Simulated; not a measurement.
What does this script print? It uses the DFT code, driven from Python.

`gah3s3.xyz`
```text
7

S     0.44190    1.66440   -1.12320
Ga   -0.07650    0.06770    0.56210
S    -1.74760    0.22400    0.98590
S     1.64190   -0.40540    1.16720
H     0.19460    0.48740   -1.83430
H    -1.62460   -0.77110    0.02200
H     1.23160   -1.33510    0.17460
```

`gah3s3_field.py`:
```python
"""Dipole of GaH3S3 in the field of point charges."""

from dataclasses import dataclass

import dft as az
import numpy as np


@dataclass(frozen=True)
class RunConfig:
    basis: str = "def2-SVPD"
    method: str = "mp2"
    net_charge: int = -1


settings = RunConfig()


def main() -> None:
    mol = az.Crystal.molecule_from_extxyz("gah3s3.xyz")

    job = (
        mol.calculation()
        .basis(gaussian=settings.basis)
        .correlation(settings.method)
        .charge(settings.net_charge)
        .forces()
    )
    # charges +q and -q at -R and +R make a nearly even field 2 k q / R^2 at the centre
    centre = np.mean([site.position_ang for site in mol.cartesian_sites], axis=0)
    field = 2 * 14.399645 * 4.0 / 30.0 ** 2


    def dipole(axis, sign):
        arm = 30.0 * np.eye(3)[axis]
        pair = [{"charge": sign * 4.0, "position_ang": (centre - arm).tolist()}, {"charge": -sign * 4.0, "position_ang": (centre + arm).tolist()}]
        deck = job.input().set(az.key.basis.gaussian.point_charges, pair)
        return np.array(az.Session.from_dict(deck).plan().execute().report["charge_distribution"]["dipole_moment_e_ang"])


    print(f"field {field:.4f} V/A")
    alpha = np.array([(dipole(axis, 1) - dipole(axis, -1)) / (2 * field) * 14.399645 for axis in range(3)])
    print("polarisability tensor (A^3)")
    print(np.array2string(alpha, precision=3, suppress_small=True))
    print(f"mean {np.trace(alpha) / 3:.3f} A^3 = {np.trace(alpha) / 3 / 0.14818471:.2f} bohr^3")


if __name__ == "__main__":
    main()
```

```console
$ python gah3s3_field.py
field 0.1280 V/A
polarisability tensor (A^3)
[[32.387 -1.164  0.352]
 [-1.174 29.412  4.107]
 [ 0.337  4.155 31.096]]
mean 30.965 A^3 = 208.96 bohr^3
```

The input holds a mistake (the net charge is wrong for this system), so what it prints is no property of GaH3S3. The geometry is a force-field or estimated start, not a minimum of this method, and the basis set is short of its limit. The field of two point charges is only nearly even. Run time: 2.6 min on 1 thread of Intel(R) Xeon(R) 6975P-C (Granite Rapids), with other jobs on the host, peak memory 0.6 GiB.

(Lines on the test bed's own set-up are left out of the output.)
